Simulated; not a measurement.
# ZnNi: one candidate structure, part 3 of 3

Aim: relax ZnNi from this start, NaTl (B32) type (Fd-3m, No. 227), and see where it ends.

DFT r2SCAN, scalar-relativistic, plane waves, PAW. The steps go on from the part before.

### Step 4. Relaxing cell and atoms

input.yaml reads:

```yaml
crystal:
  lattice:
    - [0.0, 2.8596231259, 2.8596231259]
    - [2.8596231259, 0.0, 2.8596231259]
    - [2.8596231259, 2.8596231259, 0.0]
  atoms:
    - { symbol: Zn, position: [0.0, 0.0, 0.0] }
    - { symbol: Zn, position: [0.25, 0.25, 0.25] }
    - { symbol: Ni, position: [0.5, 0.5, 0.5] }
    - { symbol: Ni, position: [0.75, 0.75, 0.75] }
basis:
  ecutwfc: 500
kpoints:
  mp_grid: { grid: [14, 14, 14] }
hamiltonian:
  xc: r2scan
scf:
  occupations: { method: gaussian, width: 0.1 }
output:
  forces: true
  stress: true
  eigenvalues: true
relax:
  adjacent_minimum: "off"
  f_tol: 0.01
  max_steps: 80
  cell: { stress_tol: 0.05 }
```

On the command line:

```
$ dft run input.yaml --threads 1 --pin off --max-ram 2560MiB --backend cpu --events-out ev --progress --plain --runs-dir out
```

The program printed:

```text
Warning: RAYON_NUM_THREADS=1 ignored (pool sized by the plan → 1); use --threads N
Engine: dft, aarch64-unknown-linux-gnu
Pseudopotentials: kind: paw
Pseudopotential: Zn, paw, valence charge 12, recommended cutoff 500 eV (meta_gga), Zn.paw
Pseudopotential: Ni, paw, valence charge 18, recommended cutoff 500 eV (meta_gga), Ni.paw
Functional definition: r2SCAN
  parameter k0 = 0.174
  parameter k1 = 0.065
  parameter a1 = 4.9479
  exchange = r2scan_x(k0 = k0, k1 = k1, a1 = a1)
  correlation = r2scan_c
Crystal: 4 atoms, lattice volume = 46.769 Å³
Basis set: ecut = 500 eV, 1243 PW (Γ), exchange–correlation on 120×120×120 points (64 copies of the dense FFT grid, shifted against one another)
Bands: 36, of which v1, the nominal top of the filled ones, is band 30 counted from 1 (29 counted from 0)
Symmetry: 48 space group operations
Space group: Fd-3m (ITA 227), of the structure as read, at distance tolerance 3.6e-5 Å
k-points: 104 of 2744
Non-local potential: Zn, projectors of the file, l = 0: 2, l = 1: 2, l = 2: 3, l = 3: 1
Non-local potential: Ni, projectors of the file, l = 0: 3, l = 1: 2, l = 2: 3, l = 3: 1
PAW form: soft (Blöchl's): semilocal exchange-correlation on the pseudo side does not see the compensation charge
PAW frozen core: Zn, regenerated for the run's functional (the file was generated under x = pbe(κ = 0.804, μ = 0.2195149727645171), c = pbe(β = 0.06672455060314922))
PAW frozen core: Ni, regenerated for the run's functional (the file was generated under x = pbe(κ = 0.804, μ = 0.2195149727645171), c = pbe(β = 0.06672455060314922))
PAW one-centre angular grid: Zn, 590 points (default); XC on 261 of its mesh's 2673 points in the sphere
PAW one-centre angular grid: Ni, 590 points (default); XC on 160 Gauss nodes
Initial density: superposition of atomic densities (neutral atoms: chi_scale 0, normalization atom), corrected by the library's trained network
Initial wavefunctions: pseudopotential atomic-orbital guess
Functional: x = r2scan, c = r2scan; τ floored in thin density (d = 2e-4 eV/Å³)
SCF iter   1: F=—  HF=-18342.327075 eV  |F-HF|=—  |Δ(HF+E_count)|=         —  Δρ=2.60e-2  dr2=1.86e-1  dr2_τ=8.51e-2  ethr=1.77e-3  ⟨swp⟩=6.2  Hψ=15184  notcnv=0
preconditioner: auto → Kerker (q_TF=auto, 2.844 Å⁻¹)  [metal: Δε(μ)=0.023 eV  Ē_g=10.358 eV  σ=0.100 eV  W_gap=0.13  n_scr=14 (ndim 8)  ℏωp=36.0 eV  f_vac=0.000  D(μ)=2.06/eV (n_scr^D=14)]
SCF iter   2: F=—  HF=-18342.433280 eV  |F-HF|=—  |Δ(HF+E_count)|=   1.06e-1  Δρ=6.77e-3  dr2=7.74e-3  dr2_τ=1.25e-3  ethr=3.11e-4  ⟨swp⟩=2.8  Hψ=8297  notcnv=0  defer=117
SCF iter   3: F=—  HF=-18342.431096 eV  |F-HF|=—  |Δ(HF+E_count)|=   2.18e-3  Δρ=9.64e-3  dr2=3.10e-2  dr2_τ=7.49e-5  ethr=1.29e-5  ⟨swp⟩=2.2  Hψ=7402  notcnv=0  defer=117
SCF iter   4: F=—  HF=-18342.426959 eV  |F-HF|=—  |Δ(HF+E_count)|=   4.14e-3  Δρ=4.47e-3  dr2=4.80e-3  dr2_τ=3.36e-5  ethr=1.29e-5  ⟨swp⟩=2.4  Hψ=7088  notcnv=0  defer=117
SCF iter   5: F=—  HF=-18342.426302 eV  |F-HF|=—  |Δ(HF+E_count)|=   6.57e-4  Δρ=2.30e-3  dr2=1.25e-3  dr2_τ=4.63e-6  ethr=7.99e-6  ⟨swp⟩=2.1  Hψ=5972  notcnv=0  defer=117
SCF iter   6: F=—  HF=-18342.426626 eV  |F-HF|=—  |Δ(HF+E_count)|=   3.25e-4  Δρ=1.31e-3  dr2=5.15e-4  dr2_τ=1.17e-6  ethr=2.09e-6  ⟨swp⟩=2.8  Hψ=7490  notcnv=0  defer=116
SCF iter   7: F=—  HF=-18342.426591 eV  |F-HF|=—  |Δ(HF+E_count)|=   3.56e-5  Δρ=6.03e-4  dr2=1.10e-4  dr2_τ=8.25e-7  ethr=8.59e-7  ⟨swp⟩=1.0  Hψ=3954  notcnv=0  defer=116
SCF iter   8: F=—  HF=-18342.426584 eV  |F-HF|=—  |Δ(HF+E_count)|=   6.28e-6  Δρ=2.11e-4  dr2=1.32e-5  dr2_τ=5.90e-8  ethr=1.84e-7  ⟨swp⟩=1.2  Hψ=3814  notcnv=0  defer=116
SCF iter   9: F=—  HF=-18342.426580 eV  |F-HF|=—  |Δ(HF+E_count)|=   4.48e-6  Δρ=3.15e-5  dr2=2.89e-7  dr2_τ=3.57e-9  ethr=2.20e-8  ⟨swp⟩=2.1  Hψ=6185  notcnv=0  defer=116
SCF iter  10: F=-18342.426580 eV  HF=-18342.426580 eV  |F-HF|=2.50e-9  |Δ(HF+E_count)|=   1.33e-8  Δρ=4.41e-6  dr2=8.48e-9  dr2_τ=7.10e-11  ethr=1.67e-10  ⟨swp⟩=9.8  Hψ=20462  notcnv=0
SCF 1 converged in 10 iterations: F = -18342.426580 eV  dr2 = 8.48e-9
relax step   1: F+E_penalty+E_count = -18342.42657991 eV  Δ(F+E_penalty+E_count) = +0.000e0 eV  max|allowed force component| = 2.541e-17 eV/Å  Δτ_max = 0.0000 Å  P = -0.290 GPa  Ω = 46.769 Å³  (10 SCF iters, dr2 threshold 1.00e-7 eV, accepted)
Crystal: 4 atoms, lattice volume = 46.723 Å³
Initial density: handed on by an earlier stage of this run
Initial wavefunctions: those handed on with the density
iter 1 solved again at ethr=1.34e-8 eV; its pass at ethr=3.10e-3 eV (dr2=8.03e-6 eV) is discarded
SCF iter   1: F=—  HF=-18342.426630 eV  |F-HF|=—  |Δ(HF+E_count)|=         —  Δρ=1.50e-4  dr2=6.89e-6  dr2_τ=2.18e-5  ethr=1.34e-8  ⟨swp⟩=3.1  Hψ=18284  notcnv=0
preconditioner: auto → Kerker (q_TF=auto, 2.844 Å⁻¹)  [metal: Δε(μ)=0.005 eV  Ē_g=10.261 eV  σ=0.100 eV  W_gap=0.03  n_scr=14 (ndim 8)  ℏωp=36.0 eV  f_vac=0.000  D(μ)=2.14/eV (n_scr^D=14)]
SCF iter   2: F=—  HF=-18342.426676 eV  |F-HF|=—  |Δ(HF+E_count)|=   4.66e-5  Δρ=1.98e-4  dr2=1.44e-5  dr2_τ=4.79e-8  ethr=1.15e-8  ⟨swp⟩=2.0  Hψ=6851  notcnv=0
SCF iter   3: F=—  HF=-18342.426675 eV  |F-HF|=—  |Δ(HF+E_count)|=   1.71e-6  Δρ=3.72e-5  dr2=1.26e-6  dr2_τ=4.65e-9  ethr=1.15e-8  ⟨swp⟩=2.0  Hψ=4711  notcnv=0
SCF iter   4: F=—  HF=-18342.426674 eV  |F-HF|=—  |Δ(HF+E_count)|=   3.40e-7  Δρ=2.31e-5  dr2=3.68e-7  dr2_τ=2.43e-9  ethr=2.11e-9  ⟨swp⟩=2.0  Hψ=4760  notcnv=0
SCF iter   5: F=—  HF=-18342.426674 eV  |F-HF|=—  |Δ(HF+E_count)|=   4.06e-8  Δρ=4.02e-5  dr2=4.04e-7  dr2_τ=2.23e-9  ethr=3.50e-10  ⟨swp⟩=6.5  Hψ=17993  notcnv=0
SCF iter   6: F=-18342.426674 eV  HF=-18342.426674 eV  |F-HF|=1.56e-8  |Δ(HF+E_count)|=   8.13e-9  Δρ=9.32e-6  dr2=2.35e-8  dr2_τ=1.77e-10  ethr=3.50e-10  ⟨swp⟩=4.1  Hψ=17448  notcnv=0
SCF 2 converged in 6 iterations: F = -18342.426674 eV  dr2 = 2.35e-8
relax step   2: F+E_penalty+E_count = -18342.42667433 eV  Δ(F+E_penalty+E_count) = -9.442e-5 eV  max|allowed force component| = 1.492e-16 eV/Å  Δτ_max = 0.0000 Å  P = -0.127 GPa  Ω = 46.723 Å³  energy of the carried Pulay correction = +3.428e-5 eV  (6 SCF iters, dr2 threshold 2.10e-7 eV, accepted)
Crystal: 4 atoms, lattice volume = 46.687 Å³
iter 1 solved again at ethr=9.40e-9 eV; its pass at ethr=3.10e-3 eV (dr2=5.64e-6 eV) is discarded
SCF iter   1: F=—  HF=-18342.426688 eV  |F-HF|=—  |Δ(HF+E_count)|=         —  Δρ=1.25e-4  dr2=4.90e-6  dr2_τ=1.33e-5  ethr=9.40e-9  ⟨swp⟩=3.0  Hψ=17927  notcnv=0
preconditioner: auto → Kerker (q_TF=auto, 2.845 Å⁻¹)  [metal: Δε(μ)=0.005 eV  Ē_g=10.266 eV  σ=0.100 eV  W_gap=0.03  n_scr=14 (ndim 8)  ℏωp=36.0 eV  f_vac=0.000  D(μ)=2.14/eV (n_scr^D=14)]
SCF iter   2: F=—  HF=-18342.426717 eV  |F-HF|=—  |Δ(HF+E_count)|=   2.82e-5  Δρ=1.62e-4  dr2=9.77e-6  dr2_τ=3.48e-8  ethr=8.17e-9  ⟨swp⟩=2.0  Hψ=6813  notcnv=0
SCF iter   3: F=—  HF=-18342.426715 eV  |F-HF|=—  |Δ(HF+E_count)|=   1.15e-6  Δρ=3.12e-5  dr2=9.47e-7  dr2_τ=2.62e-9  ethr=8.17e-9  ⟨swp⟩=2.0  Hψ=4695  notcnv=0
SCF iter   4: F=—  HF=-18342.426715 eV  |F-HF|=—  |Δ(HF+E_count)|=   2.31e-7  Δρ=1.95e-5  dr2=2.74e-7  dr2_τ=2.10e-9  ethr=1.58e-9  ⟨swp⟩=2.0  Hψ=4773  notcnv=0
SCF iter   5: F=—  HF=-18342.426715 eV  |F-HF|=—  |Δ(HF+E_count)|=   2.19e-8  Δρ=3.49e-5  dr2=3.09e-7  dr2_τ=1.64e-9  ethr=4.57e-10  ⟨swp⟩=2.0  Hψ=5902  notcnv=0
SCF iter   6: F=-18342.426715 eV  HF=-18342.426715 eV  |F-HF|=1.12e-8  |Δ(HF+E_count)|=   9.73e-9  Δρ=7.33e-6  dr2=1.50e-8  dr2_τ=1.10e-10  ethr=6.75e-11  ⟨swp⟩=4.5  Hψ=19940  notcnv=0
SCF 3 converged in 6 iterations: F = -18342.426715 eV  dr2 = 1.50e-8
relax step   3: F+E_penalty+E_count = -18342.42671522 eV  Δ(F+E_penalty+E_count) = -4.089e-5 eV  max|allowed force component| = 1.249e-16 eV/Å  Δτ_max = 0.0000 Å  P = +0.001 GPa  Ω = 46.687 Å³  energy of the carried Pulay correction = +6.108e-5 eV  (6 SCF iters, dr2 threshold 4.05e-8 eV, accepted)
Initial wavefunctions: pseudopotential atomic-orbital guess (no wavefunctions were taken with the density)
iter 1 solved again at ethr=2.23e-7 eV; its pass at ethr=3.10e-3 eV (dr2=1.34e-4 eV) is discarded
SCF iter   1: F=—  HF=-18342.426659 eV  |F-HF|=—  |Δ(HF+E_count)|=         —  Δρ=8.33e-6  dr2=1.85e-8  dr2_τ=2.92e-9  ethr=2.23e-7  ⟨swp⟩=4.0  Hψ=26271  notcnv=0
eigensolver tolerance schedule: the retry pair's looser diagonalisation over-reported the residual by 7219.11 of it (diagonalisation noise at 1.08 of the residual, at the tolerance the schedule requests for it); recorded, not acted on — ethr = c·dr2/N_el stays at c = 1.0e-1
preconditioner: auto → Kerker (q_TF=auto, 2.845 Å⁻¹)  [metal: Δε(μ)=0.005 eV  Ē_g=10.267 eV  σ=0.100 eV  W_gap=0.03  n_scr=14 (ndim 8)  ℏωp=36.0 eV  f_vac=0.000  D(μ)=2.14/eV (n_scr^D=14)]
SCF iter   2: F=—  HF=-18342.426661 eV  |F-HF|=—  |Δ(HF+E_count)|=   1.65e-6  Δρ=8.22e-6  dr2=1.75e-8  dr2_τ=3.76e-10  ethr=3.08e-11  ⟨swp⟩=4.0  Hψ=11382  notcnv=0
SCF iter   3: F=—  HF=-18342.426661 eV  |F-HF|=—  |Δ(HF+E_count)|=   7.44e-9  Δρ=1.43e-5  dr2=6.40e-8  dr2_τ=2.38e-10  ethr=2.92e-11  ⟨swp⟩=2.0  Hψ=6870  notcnv=0  recentre
SCF iter   4: F=—  HF=-18342.426661 eV  |F-HF|=—  |Δ(HF+E_count)|=   8.99e-9  Δρ=1.90e-6  dr2=1.74e-9  dr2_τ=1.58e-11  ethr=2.92e-11  ⟨swp⟩=3.0  Hψ=6956  notcnv=0
SCF iter   5: F=—  HF=-18342.426661 eV  |F-HF|=—  |Δ(HF+E_count)|=  1.93e-10  Δρ=1.66e-6  dr2=1.08e-9  dr2_τ=4.38e-12  ethr=2.91e-12  ⟨swp⟩=2.8  Hψ=6567  notcnv=0
SCF iter   6: F=—  HF=-18342.426661 eV  |F-HF|=—  |Δ(HF+E_count)|=  9.82e-11  Δρ=1.14e-6  dr2=2.90e-10  dr2_τ=1.33e-12  ethr=1.79e-12  ⟨swp⟩=2.1  Hψ=5135  notcnv=0
SCF iter   7: F=-18342.426661 eV  HF=-18342.426661 eV  |F-HF|=0.00e0  |Δ(HF+E_count)|=    0.00e0  Δρ=7.88e-8  dr2=2.29e-12  dr2_τ=1.11e-12  ethr=1.00e-12  ⟨swp⟩=5.1  Hψ=19493  notcnv=0
SCF 4 converged in 7 iterations: F = -18342.426661 eV  dr2 = 2.29e-12
relax step   4: F+E_penalty+E_count = -18342.42666112 eV  Δ(F+E_penalty+E_count) = +5.410e-5 eV  max|allowed force component| = 1.389e-16 eV/Å  Δτ_max = 0.0000 Å  P = +0.000 GPa  Ω = 46.687 Å³  stress off target by 8.37e-5 GPa  SCF on the basis re-selected at this cell (its energy is not comparable with the rows above)  (7 SCF iters)
basis re-selected at this cell: Δ(F+E_penalty+E_count) = +5.410e-5 eV, ΔP = -0.001 GPa vs the last step (what re-selecting the basis moved, of the pressure what is left beyond the Pulay correction that the steps carried, after the strain that the cell walked since its last selection, with what the two solves' SCF thresholds leave and, on support functions, any second-order correction that the steps lacked; it is no measure of the basis error at this ecutwfc). This SCF's stress stands 8.37e-5 GPa from its target on what of the cell is left free (relax.cell.stress_tol is 5.00e-2 GPa) and its largest allowed force component is 1.39e-16 eV/Å (relax.f_tol is 1.00e-2 eV/Å): within both
SCF converged after 7 iterations
Free energy (F): -18342.426661 eV
Harris-Foulkes:  -18342.426661 eV  (|F-HF|=0.00e0)
Internal energy: -18342.415949 eV  (E = F + TS)
E sigma→0 (E₀):  -18342.421305 eV
Entropy (-TS):   -0.010712 eV (-2.678 meV/atom)
Fermi energy:    15.503023 eV
--- Per-component energies (eV) ---
  E_band       = -491.891286
  E_kinetic    = 832.460254
  E_local      = -10192.680284  (includes V_loc(G=0)·N_el)
  E_nonlocal   = 2516.780438
  E_hartree    = 4308.477311
  E_xc         = -408.228155
  E_vxc        = -345.569847  (∫ρ·V_xc dr)
  E_paw        = -6988.509076  (= ΣΔE_a)
  E_vpaw       = -1943.675520  (= ΣTr[D̂ρ^β])
  E_aug_tail   = 0.000339  (compensation charges beyond the density's cutoff)
  E_vtau       = 23.838640  (kinetic-family band-sum trace: ∫τ·v_τ [+ j·A + Jᵃ·Aᵃ] dr)
  E_ewald      = -8409.751401
  E_core_change = -0.965375  (= ΣΔE_core)
  E_smearing   = -0.010712  (= −TS)
  E_closure    = -0.000000  (closes the sum)
  Σ components = -18342.426661   (vs F -18342.426661, Δ=0.00e0)
--- Forces (eV/Å), atoms counted from 1 ---
  atom   1  Zn     0.00000000     0.00000000     0.00000000
  atom   2  Zn    -0.00000000    -0.00000000    -0.00000000
  atom   3  Ni    -0.00000000    -0.00000000    -0.00000000
  atom   4  Ni     0.00000000     0.00000000     0.00000000
  max |Σ_I F_I| component: 3.24e-17 eV/Å
--- Stress (GPa, compression-positive) ---
        0.000084       0.000000       0.000000
        0.000000       0.000084       0.000000
        0.000000       0.000000       0.000084
  P = ⅓ Tr σ = 0.0001 GPa (0.001 kbar)
--- Band table (eV; the first three rows and the last of 104) ---
  k-point 0: bands = ["-90.9146", "-90.8894", "-49.8750", "-49.8750", "-49.8750", "-49.8062", "-49.8062", "-49.8062", "4.6864", "7.3379", "7.3379", "7.5150", "7.5150", "7.5150", "8.0044", "8.0044", "8.0044", "8.4813", "8.4813", "12.9619", "12.9619", "12.9619", "13.3972", "13.3972", "13.9635", "13.9635", "13.9635", "14.9418", "14.9418", "20.9882", "20.9882", "20.9882", "21.5261", "21.5261", "21.5261", "22.3210"]
  k-point 1: bands = ["-90.9144", "-90.8896", "-49.8753", "-49.8753", "-49.8748", "-49.8064", "-49.8058", "-49.8058", "4.7632", "7.3419", "7.3419", "7.5096", "7.5218", "7.5218", "8.0042", "8.0063", "8.0063", "8.4805", "8.4805", "12.9204", "12.9204", "12.9460", "13.4365", "13.4365", "13.8595", "13.9523", "13.9523", "14.9404", "14.9404", "19.7302", "20.6321", "20.6321", "21.6088", "21.9203", "21.9203", "22.9239"]
  k-point 2: bands = ["-90.9137", "-90.8902", "-49.8763", "-49.8763", "-49.8742", "-49.8071", "-49.8049", "-49.8049", "4.9910", "7.3536", "7.3536", "7.4978", "7.5388", "7.5388", "8.0025", "8.0147", "8.0147", "8.4771", "8.4771", "12.8275", "12.8275", "12.8577", "13.5062", "13.5062", "13.5828", "13.9396", "13.9396", "14.9349", "14.9349", "18.2883", "20.2002", "20.2002", "21.2731", "22.1892", "22.1892", "23.3852"]
  k-point 103: bands = ["-90.9019", "-90.9019", "-49.8876", "-49.8876", "-49.8408", "-49.8408", "-49.7939", "-49.7939", "7.2350", "7.2350", "7.4990", "7.4990", "7.7828", "7.7828", "7.9864", "7.9864", "8.5079", "8.5079", "10.0869", "10.0869", "11.7777", "11.7777", "13.4731", "13.4731", "13.5438", "13.5438", "14.7721", "14.7721", "14.8865", "14.8865", "14.9619", "14.9619", "22.2471", "22.2471", "24.1000", "24.1000"]
--- Relaxed structure (3 steps of the walk, 3 accepted, 1 SCFs on fresh bases) ---
  F+E_penalty+E_count = -18342.42666112 eV   max|allowed force component| = 1.389e-16 eV/Å   (the final SCF, on the basis selected at the relaxed cell)
  cell:  # Å, volume = 46.6865 Å³
    - [-6.36921504111947e-36, 2.857945332100205, 2.857945332100205]
    - [2.857945332100205, 1.2738430082238975e-34, 2.857945332100205]
    - [2.857945332100205, 2.857945332100205, 1.9107645123358472e-35]
  atoms:
    - { symbol: Zn, position: [3.04298589869196e-35, -2.8325200152089425e-35, -3.7620776672589354e-35] }
    - { symbol: Zn, position: [0.25, 0.25, 0.25] }
    - { symbol: Ni, position: [0.5, 0.5, 0.5] }
    - { symbol: Ni, position: [0.75, 0.75, 0.75] }
```

Wall time 2.2 min (1 thread of Arm Neoverse V1, shared host); peak memory 0.58 GiB.

The steps of the relaxation:

```csv
step,E - E(step 1) (eV/cell),largest force component (eV/Å),pressure (GPa),volume (Å³)
1,0.0000,0.0000,-0.29,46.77
2,-0.0001,0.0000,-0.13,46.72
3,-0.0001,0.0000,0.00,46.69
4,-0.0001,0.0000,0.00,46.69
```

Step 1 is the start. Step 4 repeats the geometry before it on a plane-wave basis chosen anew for that cell, so its energy need not be comparable with the rows above.

Lengths and angles in the start's conventional setting:

|  | before | after | change |
| --- | --- | --- | --- |
| a (Å) | 5.719 | 5.716 | -0.1 % |
| b (Å) | 5.719 | 5.716 | -0.1 % |
| c (Å) | 5.719 | 5.716 | -0.1 % |
| volume (Å³/atom) | 11.69 | 11.67 | -0.2 % |
| shortest distance (Å) | 2.477 | 2.475 | -0.1 % |
| space group (0.01 Å) | Fd-3m | Fd-3m | same |

The run keeps the 48 symmetry operations of the start, so it could not have lowered the symmetry.

### Step 5. Variant: hubbard.sites [{species: Ni, l: d, u_eff: 2.0}], hubbard.double_counting fll, ecutwfc left out

input.yaml reads:

```yaml
crystal:
  lattice:
    - [0.0, 2.8579453321, 2.8579453321]
    - [2.8579453321, 0.0, 2.8579453321]
    - [2.8579453321, 2.8579453321, 0.0]
  atoms:
    - { symbol: Zn, position: [0.0, 0.0, 0.0] }
    - { symbol: Zn, position: [0.25, 0.25, 0.25] }
    - { symbol: Ni, position: [0.5, 0.5, 0.5] }
    - { symbol: Ni, position: [0.75, 0.75, 0.75] }
kpoints:
  mp_grid: { grid: [14, 14, 14] }
hamiltonian:
  xc: r2scan
  hubbard: { sites: [{ species: Ni, l: d, u_eff: 2.0 }], double_counting: fll }
scf:
  occupations: { method: gaussian, width: 0.1 }
output:
  forces: true
  eigenvalues: true
  stress: true
```

On the command line:

```
$ dft run input.yaml --threads 1 --pin off --max-ram 2560MiB --backend cpu --events-out ev --progress --plain --runs-dir out
```

The program printed, shortened:

```text
Warning: RAYON_NUM_THREADS=1 ignored (pool sized by the plan → 1); use --threads N
Zn: projections on atomic orbitals take those of the free atom [Ar] 3d10 4s2, of charge +0.00 (hamiltonian.pseudopotentials.projection_atoms); the dataset's partial waves leave at most 6.8e-7 of an orbital's norm unspanned inside its sphere
[...]
  atom   1  Zn     0.00000000     0.00000000    -0.00000000
  atom   2  Zn     0.00000000    -0.00000000    -0.00000000
  atom   3  Ni     0.00000000     0.00000000     0.00000000
  atom   4  Ni    -0.00000000     0.00000000     0.00000000
[...]
--- Stress (GPa, compression-positive) ---
       -0.747777       0.000000       0.000000
       -0.000000      -0.747777      -0.000000
        0.000000       0.000000      -0.747777
  P = ⅓ Tr σ = -0.7478 GPa (-7.478 kbar)
--- Band table (eV; the first three rows and the last of 104) ---
[...]
Occupation matrices written to <dir>
```

Wall time 47 s (1 thread of Arm Neoverse V1, shared host); peak memory 0.69 GiB.

```
    run     ending                                          energy change  pressure (GPa)  gap (eV)  force (eV/Å)  cycles     time
 step 4  converged                                                      0             0.0      0.00          0.00       -  2.2 min
variant  converged  +416.5 meV/atom (U changed: no physical gain or loss)            -0.7      0.00          0.00      11     47 s
```

Changing the Hubbard U moves the energy by +416.5 meV/atom, and the pressure goes from 0.0 to -0.7 GPa. The U term adds an energy of its own, so the shift says nothing about which run is better.

### Step 6. Results

What follows sums up all 3 parts. Changes of volume or cell count from the first structure of part 1.

Formation energies count from the elements, computed with the same settings in runs not shown here.

| quantity | value |
| --- | --- |
| cell (conventional) | a = 5.716 Å, b = 5.716 Å, c = 5.716 Å, α = 90.00°, β = 90.00°, γ = 90.00° |
| space group | Fd-3m (No. 227) |
| volume | 11.67 Å³/atom |
| gap on the mesh | none (metal) |
| formation energy from the elements | -0.125 eV/atom |

The space group stayed Fd-3m, and from the first guess the volume went from 12.75 to 11.67 Å³/atom. With -0.13 eV/atom it lies under the elements, which doesn't yet make it stable against other compounds of them. A spin-polarised run here lost its starting moments, which speaks against magnetism, though one start doesn't rule it out.
